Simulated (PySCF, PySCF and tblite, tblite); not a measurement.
# C₃H₁₁AsBN: a scan of pyramidal angle, part 3 of 4

PySCF and tblite. Atoms count from 0. The steps go on from the part before.

## 14. Couplings, coordinate held at -61.1: B3LYP/pcseg-1+pcJ-1

The job: settings as JSON, then the geometry in Å.

```
{"job": {"kind": "j", "xc": "B3LYP", "basis": {"default": "pcseg-1", "H": "pcJ-1", "B": "pcJ-1", "N": "pcJ-1"}, "nuclei": ["H", "B", "N"], "every": 2, "pop": false}, "charge": 0, "multiplicity": 1}
C      2.416675    -1.021752     0.078336
C      1.059152    -0.541480     0.574660
C      0.201754     0.050227    -0.547057
B     -1.284096     0.415460    -0.104625
N     -1.869809     1.550773    -0.628808
As    -2.304325    -0.732444     1.286253
H      3.007350    -1.423165     0.898989
H      2.292109    -1.801751    -0.670581
H      2.973099    -0.202337    -0.373163
H      0.525028    -1.386604     1.027132
H      1.201906     0.212731     1.353739
H      0.726898     0.909224    -0.977174
H      0.136513    -0.696062    -1.348013
H     -2.821478     1.826291    -0.437057
H     -1.399202     2.182799    -1.258485
H     -3.296715     0.418977     1.290643
H     -1.596372     0.266471     2.173497
```

Output:

```text
coarse grid: 60368 points
cycle   1  E = -2436.1853237331  dE = -4.166e-01  |g| = 5.345e-01  |ddm| = 3.353e+00
cycle   2  E = -2436.1448851570  dE =  4.044e-02  |g| = 6.801e-01  |ddm| = 1.134e+00
cycle   3  E = -2436.2588100937  dE = -1.139e-01  |g| = 5.647e-02  |ddm| = 6.355e-01
cycle   4  E = -2436.2594283579  dE = -6.183e-04  |g| = 3.306e-02  |ddm| = 9.394e-02
cycle   5  E = -2436.2596771744  dE = -2.488e-04  |g| = 7.638e-03  |ddm| = 3.256e-02
cycle   6  E = -2436.2596922843  dE = -1.511e-05  |g| = 1.981e-03  |ddm| = 1.038e-02
cycle   7  E = -2436.2596931880  dE = -9.037e-07  |g| = 5.330e-04  |ddm| = 2.574e-03
final grid: 127992 points
cycle   8  E = -2436.2597237820  dE = -8.875e-08  |g| = 7.249e-04  |ddm| = 2.888e-03
cycle   9  E = -2436.2597236584  dE =  1.236e-07  |g| = 1.002e-03  |ddm| = 1.670e-03
cycle  10  E = -2436.2597239233  dE = -2.649e-07  |g| = 7.650e-05  |ddm| = 9.512e-04
cycle  11  E = -2436.2597239248  dE = -1.469e-09  |g| = 1.328e-05  |ddm| = 7.404e-05
cycle  12  E = -2436.2597239248  dE = -3.683e-11  |g| = 4.782e-06  |ddm| = 1.812e-05
converged SCF energy = -2436.2597239248

Indirect spin-spin couplings (Hz)
  i      j    bonds     total        FC       PSO       DSO        SD
  3 B    4 N    1    -29.767   -32.428     3.181    -0.125    -0.394
  3 B    6 H    4      1.318     1.334     0.194    -0.219     0.010
  3 B    8 H    4     -0.169    -0.237     0.163    -0.120     0.025
  3 B    9 H    3      3.781     3.712    -0.338     0.404     0.003
  3 B   10 H    3      1.580     1.382    -0.124     0.320     0.002
  3 B   11 H    2     -3.629    -3.563    -0.210     0.101     0.042
  3 B   12 H    2     -5.439    -5.810    -0.071     0.267     0.174
  3 B   13 H    2     -1.373    -0.485    -0.138    -0.638    -0.113
  3 B   14 H    2      1.631     2.740    -0.226    -0.705    -0.179
  3 B   15 H    2     -7.220    -7.103    -0.471     0.379    -0.024
  3 B   16 H    2     -9.733   -10.207    -0.329     0.771     0.032
  4 N    6 H    5     -0.219    -0.238    -0.063     0.081     0.002
  4 N   11 H    3     -3.048    -3.107     0.084    -0.058     0.033
  4 N   12 H    3     -1.011    -1.038    -0.012     0.043    -0.005
  4 N   13 H    1    -85.030   -81.731    -2.644    -0.299    -0.355
  4 N   14 H    1    -84.606   -81.291    -2.657    -0.285    -0.373
  4 N   15 H    3     -4.850    -4.789     0.089    -0.191     0.041
  4 N   16 H    3     -0.785    -0.780     0.028    -0.046     0.012
  6 H    7 H    2    -13.439   -12.939     2.203    -2.703         -
  6 H    8 H    2    -13.685   -13.185     2.199    -2.700         -
  6 H    9 H    3      3.561     3.482     0.326    -0.247         -
  6 H   10 H    3      3.632     3.644     0.332    -0.344         -
  6 H   11 H    4     -0.677    -0.256     0.986    -1.407         -
  6 H   12 H    4     -0.274     0.123     1.014    -1.412         -
  6 H   15 H    6     -0.663     0.113     0.435    -1.211         -
  6 H   16 H    6      0.170    -0.026     0.217    -0.021         -
  7 H    8 H    2    -13.341   -12.869     2.132    -2.604         -
  7 H    9 H    3      4.537     4.416     0.320    -0.199         -
  7 H   10 H    3     14.084    14.939     1.895    -2.749         -
  7 H   11 H    4     -0.336    -0.209     0.352    -0.479         -
  7 H   12 H    4      0.237    -0.307    -1.030     1.575         -
  7 H   15 H    6     -0.844    -0.007     0.436    -1.273         -
  7 H   16 H    6     -0.155    -0.035     0.436    -0.556         -
  8 H    9 H    3     14.484    15.259     1.871    -2.647         -
  8 H   10 H    3      3.927     3.969     0.402    -0.444         -
  8 H   11 H    4      0.203    -0.242    -0.941     1.385         -
  8 H   12 H    4     -0.273    -0.235     0.213    -0.251         -
  8 H   16 H    6      0.160     0.046     0.382    -0.268         -
  9 H   10 H    2    -12.872   -12.942     1.672    -1.602         -
  9 H   11 H    3     13.366    14.041     1.767    -2.442         -
  9 H   12 H    3      3.540     3.285     0.261    -0.005         -
  9 H   13 H    5     -0.388    -0.058     0.911    -1.241         -
  9 H   14 H    5     -0.173    -0.001     0.937    -1.109         -
  9 H   15 H    5     -1.552     0.781     0.278    -2.611         -
  9 H   16 H    5      1.508     0.571    -0.663     1.600         -
 10 H   11 H    3      4.863     4.756     0.167    -0.060         -
 10 H   12 H    3     14.565    15.303     1.798    -2.536         -
 10 H   15 H    5     -1.020    -0.154     0.224    -1.090         -
 10 H   16 H    5      1.446    -0.080    -0.900     2.426         -
 11 H   12 H    2    -15.976   -15.951     1.618    -1.644         -
 11 H   13 H    4      0.313     0.225     1.811    -1.722         -
 11 H   15 H    4     -0.492    -0.041     0.733    -1.184         -
 11 H   16 H    4     -0.301    -0.534     0.479    -0.246         -
 12 H   13 H    4     -1.060    -1.036     1.546    -1.570         -
 12 H   14 H    4     -1.025    -1.032     0.378    -0.371         -
 12 H   15 H    4     -1.137    -0.139     0.643    -1.641         -
 12 H   16 H    4      1.047     1.515     0.718    -1.186         -
 13 H   14 H    2     -1.942    -3.058     6.150    -5.034         -
 13 H   15 H    4      1.532    -0.578    -1.764     3.874         -
 13 H   16 H    4     -1.014    -1.245     0.089     0.141         -
 14 H   15 H    4      1.972     1.389     1.683    -1.100         -
 14 H   16 H    4     -1.445    -1.691     1.202    -0.956         -
 15 H   16 H    2    -23.112   -25.126    -0.055     2.069         -
```

Wall time 86 s (1 thread of Intel Xeon Platinum 8259CL at 2.50GHz, shared host); peak memory 1.1 GiB.

Key values: HOMO -7.03 eV, LUMO 0.40 eV; dipole 2.34 D.

## 15. Couplings, coordinate held at 0: B3LYP/pcseg-1+pcJ-1

The job: settings as JSON, then the geometry in Å.

```
{"job": {"kind": "j", "xc": "B3LYP", "basis": {"default": "pcseg-1", "H": "pcJ-1", "B": "pcJ-1", "N": "pcJ-1"}, "nuclei": ["H", "B", "N"], "every": 2, "pop": false}, "charge": 0, "multiplicity": 1}
C      2.421987    -0.948287     0.114262
C      1.105059    -0.330698     0.569579
C      0.150621    -0.049901    -0.597345
B     -1.228901     0.602485    -0.124252
N     -1.696106     1.795232    -0.706544
As    -2.262435    -0.226072     1.230051
H      3.075899    -1.130555     0.965092
H      2.244867    -1.895561    -0.391680
H      2.937053    -0.282657    -0.576286
H      0.613949    -1.010801     1.276913
H      1.308803     0.603325     1.100564
H      0.662691     0.595077    -1.316335
H     -0.035117    -0.996526    -1.117770
H     -2.559924     2.238628    -0.438699
H     -1.206447     2.292857    -1.427640
H     -3.535165     0.238987     1.789023
H     -2.007269    -1.460133     1.967775
```

Output:

```text
coarse grid: 60368 points
cycle   1  E = -2436.1536257383  dE = -2.728e-01  |g| = 5.411e-01  |ddm| = 3.430e+00
cycle   2  E = -2436.0990444328  dE =  5.458e-02  |g| = 7.188e-01  |ddm| = 1.140e+00
cycle   3  E = -2436.2292132783  dE = -1.302e-01  |g| = 6.712e-02  |ddm| = 6.791e-01
cycle   4  E = -2436.2301892926  dE = -9.760e-04  |g| = 3.696e-02  |ddm| = 1.045e-01
cycle   5  E = -2436.2305056246  dE = -3.163e-04  |g| = 7.720e-03  |ddm| = 3.349e-02
cycle   6  E = -2436.2305214820  dE = -1.586e-05  |g| = 2.179e-03  |ddm| = 1.094e-02
cycle   7  E = -2436.2305225425  dE = -1.061e-06  |g| = 5.891e-04  |ddm| = 2.429e-03
final grid: 127992 points
cycle   8  E = -2436.2305104170  dE = -3.227e-08  |g| = 7.185e-04  |ddm| = 2.697e-03
cycle   9  E = -2436.2305102832  dE =  1.338e-07  |g| = 1.022e-03  |ddm| = 1.478e-03
cycle  10  E = -2436.2305105480  dE = -2.648e-07  |g| = 6.714e-05  |ddm| = 8.697e-04
cycle  11  E = -2436.2305105490  dE = -9.886e-10  |g| = 1.142e-05  |ddm| = 5.395e-05
converged SCF energy = -2436.2305105490

Indirect spin-spin couplings (Hz)
  i      j    bonds     total        FC       PSO       DSO        SD
  3 B    4 N    1    -32.857   -35.204     2.714    -0.142    -0.224
  3 B    6 H    4      1.525     1.511     0.206    -0.199     0.007
  3 B    9 H    3      3.129     2.973    -0.228     0.388    -0.004
  3 B   10 H    3      2.102     1.810    -0.132     0.433    -0.009
  3 B   11 H    2     -3.232    -3.302    -0.208     0.218     0.060
  3 B   12 H    2     -5.595    -5.965    -0.079     0.305     0.144
  3 B   13 H    2     -0.576    -0.004     0.021    -0.508    -0.085
  3 B   14 H    2      5.672     6.441    -0.057    -0.574    -0.138
  3 B   15 H    2     12.438    14.414    -0.376    -1.535    -0.065
  3 B   16 H    2     19.744    21.752    -0.372    -1.584    -0.052
  4 N   11 H    3     -3.601    -3.616     0.055    -0.069     0.028
  4 N   12 H    3     -1.462    -1.490    -0.044     0.068     0.004
  4 N   13 H    1    -84.806   -81.193    -2.903    -0.312    -0.399
  4 N   14 H    1    -90.389   -86.895    -2.764    -0.294    -0.436
  4 N   15 H    3      0.768     0.640     0.034     0.093     0.002
  4 N   16 H    3     -6.009    -6.388     0.025     0.383    -0.029
  6 H    7 H    2    -13.510   -13.015     2.202    -2.697         -
  6 H    8 H    2    -13.687   -13.186     2.199    -2.700         -
  6 H    9 H    3      3.642     3.572     0.323    -0.253         -
  6 H   10 H    3      3.590     3.612     0.334    -0.356         -
  6 H   11 H    4     -0.572    -0.157     0.992    -1.408         -
  6 H   12 H    4     -0.419    -0.045     1.008    -1.382         -
  6 H   15 H    6     -0.837     0.120     0.390    -1.348         -
  6 H   16 H    6      0.200     0.015     0.167     0.018         -
  7 H    8 H    2    -13.206   -12.733     2.138    -2.612         -
  7 H    9 H    3      4.318     4.221     0.346    -0.248         -
  7 H   10 H    3     14.256    15.114     1.892    -2.749         -
  7 H   11 H    4     -0.291    -0.213     0.268    -0.346         -
  7 H   12 H    4      0.273    -0.273    -0.960     1.507         -
  7 H   13 H    6     -0.163     0.024     0.798    -0.985         -
  7 H   15 H    6     -1.125     0.010     0.388    -1.523         -
  7 H   16 H    6      0.259     0.007     0.035     0.217         -
  8 H    9 H    3     14.465    15.248     1.872    -2.655         -
  8 H   10 H    3      4.050     4.082     0.381    -0.413         -
  8 H   11 H    4      0.238    -0.247    -0.994     1.478         -
  8 H   12 H    4     -0.267    -0.216     0.310    -0.360         -
  8 H   15 H    6     -0.573     0.405     0.478    -1.456         -
  9 H   10 H    2    -13.194   -13.232     1.671    -1.633         -
  9 H   11 H    3     14.109    14.785     1.772    -2.448         -
  9 H   12 H    3      4.736     4.416     0.197     0.124         -
  9 H   13 H    5     -0.387    -0.025     0.898    -1.259         -
  9 H   14 H    5     -0.177     0.013     0.917    -1.107         -
  9 H   15 H    5     -2.703    -0.018     0.223    -2.908         -
  9 H   16 H    5      1.772     0.182    -1.142     2.732         -
 10 H   11 H    3      4.152     4.072     0.243    -0.163         -
 10 H   12 H    3     14.787    15.498     1.806    -2.517         -
 10 H   14 H    5      0.167     0.056     0.150    -0.039         -
 10 H   15 H    5     -1.597     0.020     0.318    -1.935         -
 10 H   16 H    5     -0.232    -0.045     0.178    -0.365         -
 11 H   12 H    2    -14.996   -15.000     1.623    -1.619         -
 11 H   13 H    4      0.656     0.534     1.803    -1.682         -
 11 H   14 H    4      0.159    -0.297    -1.356     1.811         -
 11 H   15 H    4      3.405     4.998     0.767    -2.359         -
 11 H   16 H    4     -1.105    -0.154     0.793    -1.745         -
 12 H   14 H    4     -0.603    -0.548     0.652    -0.706         -
 12 H   15 H    4     -3.160    -0.845     0.551    -2.865         -
 12 H   16 H    4     -0.347    -0.211    -0.047    -0.089         -
 13 H   14 H    2     -2.213    -3.520     6.393    -5.086         -
 13 H   15 H    4      1.006     0.620    -0.619     1.005         -
 13 H   16 H    4     -1.935     1.173     0.624    -3.732         -
 14 H   15 H    4     -0.925    -0.226     1.265    -1.965         -
 14 H   16 H    4      6.168     7.917     1.129    -2.878         -
 15 H   16 H    2     15.896    18.935     1.086    -4.124         -
```

Wall time 91 s (1 thread of Intel Xeon Platinum 8259CL at 2.50GHz, shared host); peak memory 1.1 GiB.

In short: HOMO -5.24 eV, LUMO 0.42 eV; dipole 1.50 D.

## 16. Couplings, coordinate held at 61.1: B3LYP/pcseg-1+pcJ-1

The job: settings as JSON, then the geometry in Å.

```
{"job": {"kind": "j", "xc": "B3LYP", "basis": {"default": "pcseg-1", "H": "pcJ-1", "B": "pcJ-1", "N": "pcJ-1"}, "nuclei": ["H", "B", "N"], "every": 2, "pop": false}, "charge": 0, "multiplicity": 1}
C      2.437065    -0.984120     0.076621
C      1.192953    -0.316931     0.650776
C      0.161803     0.020226    -0.429367
B     -1.182371     0.661218     0.135903
N     -1.835637     1.598868    -0.639770
As    -2.006421     0.010275     1.921228
H      3.153452    -1.211672     0.863475
H      2.172626    -1.913122    -0.424971
H      2.920811    -0.331177    -0.648196
H      0.731753    -0.985647     1.387863
H      1.482830     0.599335     1.173179
H      0.634675     0.669224    -1.173214
H     -0.089398    -0.908400    -0.954552
H     -2.695003     2.051785    -0.368645
H     -1.509837     1.899624    -1.545622
H     -3.318852     0.379124     1.251779
H     -2.243632    -1.198420     1.042122
```

Output:

```text
coarse grid: 60368 points
cycle   1  E = -2436.1857247556  dE = -4.195e-01  |g| = 5.345e-01  |ddm| = 3.345e+00
cycle   2  E = -2436.1452371272  dE =  4.049e-02  |g| = 6.801e-01  |ddm| = 1.132e+00
cycle   3  E = -2436.2592223250  dE = -1.140e-01  |g| = 5.686e-02  |ddm| = 6.345e-01
cycle   4  E = -2436.2598534173  dE = -6.311e-04  |g| = 3.298e-02  |ddm| = 9.325e-02
cycle   5  E = -2436.2600974751  dE = -2.441e-04  |g| = 7.731e-03  |ddm| = 3.158e-02
cycle   6  E = -2436.2601129104  dE = -1.544e-05  |g| = 1.970e-03  |ddm| = 1.043e-02
cycle   7  E = -2436.2601138018  dE = -8.914e-07  |g| = 5.209e-04  |ddm| = 2.514e-03
final grid: 127992 points
cycle   8  E = -2436.2600435060  dE = -4.655e-08  |g| = 6.784e-04  |ddm| = 2.433e-03
cycle   9  E = -2436.2600434030  dE =  1.030e-07  |g| = 9.298e-04  |ddm| = 1.452e-03
cycle  10  E = -2436.2600436275  dE = -2.244e-07  |g| = 7.940e-05  |ddm| = 8.431e-04
cycle  11  E = -2436.2600436290  dE = -1.557e-09  |g| = 1.135e-05  |ddm| = 6.795e-05
cycle  12  E = -2436.2600436290  dE = -3.229e-11  |g| = 4.027e-06  |ddm| = 1.620e-05
converged SCF energy = -2436.2600436290

Indirect spin-spin couplings (Hz)
  i      j    bonds     total        FC       PSO       DSO        SD
  3 B    4 N    1    -29.602   -32.272     3.191    -0.124    -0.395
  3 B    6 H    4      1.317     1.332     0.193    -0.217     0.010
  3 B    7 H    4     -0.169    -0.213     0.116    -0.098     0.026
  3 B    8 H    4     -0.195    -0.261     0.156    -0.110     0.020
  3 B    9 H    3      3.474     3.414    -0.319     0.376     0.003
  3 B   10 H    3      2.181     1.978    -0.152     0.353     0.002
  3 B   11 H    2     -3.638    -3.607    -0.193     0.114     0.048
  3 B   12 H    2     -5.198    -5.557    -0.061     0.250     0.170
  3 B   13 H    2     -1.164    -0.272    -0.131    -0.649    -0.112
  3 B   14 H    2      1.435     2.548    -0.229    -0.705    -0.179
  3 B   15 H    2     -7.611    -7.573    -0.452     0.436    -0.021
  3 B   16 H    2    -10.424   -10.812    -0.361     0.724     0.025
  4 N    6 H    5     -0.209    -0.228    -0.063     0.081     0.001
  4 N    9 H    4      0.155     0.136    -0.066     0.083     0.002
  4 N   11 H    3     -2.974    -3.028     0.081    -0.058     0.031
  4 N   12 H    3     -0.790    -0.828     0.002     0.037    -0.001
  4 N   13 H    1    -84.859   -81.543    -2.660    -0.296    -0.359
  4 N   14 H    1    -84.613   -81.295    -2.661    -0.284    -0.373
  4 N   15 H    3     -4.519    -4.467     0.082    -0.176     0.043
  4 N   16 H    3     -1.325    -1.362     0.007     0.018     0.011
  6 H    7 H    2    -13.533   -13.035     2.198    -2.695         -
  6 H    8 H    2    -13.613   -13.110     2.201    -2.704         -
  6 H    9 H    3      3.623     3.555     0.328    -0.260         -
  6 H   10 H    3      3.511     3.532     0.346    -0.368         -
  6 H   11 H    4     -0.593    -0.169     0.992    -1.417         -
  6 H   12 H    4     -0.378     0.015     1.002    -1.395         -
  6 H   15 H    6     -0.745     0.073     0.462    -1.280         -
  7 H    8 H    2    -13.313   -12.839     2.132    -2.606         -
  7 H    9 H    3      4.349     4.252     0.343    -0.246         -
  7 H   10 H    3     14.079    14.935     1.896    -2.752         -
  7 H   11 H    4     -0.289    -0.191     0.283    -0.381         -
  7 H   12 H    4      0.252    -0.281    -1.011     1.544         -
  7 H   15 H    6     -0.680    -0.024     0.356    -1.012         -
  7 H   16 H    6      0.474     0.071    -0.046     0.450         -
  8 H    9 H    3     14.377    15.161     1.873    -2.657         -
  8 H   10 H    3      4.085     4.117     0.385    -0.416         -
  8 H   11 H    4      0.217    -0.249    -0.988     1.454         -
  8 H   12 H    4     -0.305    -0.239     0.275    -0.340         -
  9 H   10 H    2    -12.758   -12.814     1.691    -1.636         -
  9 H   11 H    3     13.315    13.999     1.772    -2.456         -
  9 H   12 H    3      4.179     3.901     0.201     0.077         -
  9 H   13 H    5     -0.385    -0.065     0.918    -1.239         -
  9 H   14 H    5     -0.170     0.005     0.939    -1.114         -
  9 H   15 H    5     -1.246     1.009     0.265    -2.521         -
  9 H   16 H    5      0.880     0.004    -0.769     1.645         -
 10 H   11 H    3      4.401     4.321     0.223    -0.144         -
 10 H   12 H    3     15.041    15.777     1.800    -2.536         -
 10 H   15 H    5     -1.571    -0.141     0.441    -1.870         -
 10 H   16 H    5     -0.222     0.280     0.438    -0.940         -
 11 H   12 H    2    -16.207   -16.183     1.610    -1.634         -
 11 H   13 H    4      0.213     0.121     1.803    -1.710         -
 11 H   15 H    4     -0.860    -0.384     0.784    -1.260         -
 11 H   16 H    4      1.146     1.138     0.785    -0.777         -
 12 H   13 H    4     -1.277    -1.247     1.581    -1.611         -
 12 H   14 H    4     -0.994    -1.031     0.246    -0.209         -
 12 H   15 H    4     -0.313     0.103     0.331    -0.748         -
 12 H   16 H    4      1.750     0.368    -0.695     2.077         -
 13 H   14 H    2     -2.249    -3.359     6.130    -5.019         -
 13 H   15 H    4      1.347    -0.520    -1.444     3.311         -
 13 H   16 H    4     -1.405    -1.090     0.404    -0.718         -
 14 H   15 H    4      1.816     1.261     1.592    -1.037         -
 14 H   16 H    4     -1.256    -1.307     1.149    -1.098         -
 15 H   16 H    2    -23.517   -25.535    -0.033     2.051         -
```

Run time: 97 s. Hardware: 1 thread of Intel Xeon Platinum 8259CL at 2.50GHz, shared host; peak memory 1.1 GiB.

This run: HOMO -7.03 eV, LUMO 0.31 eV; dipole 2.38 D.

(Part 3 of 4 ends here.)
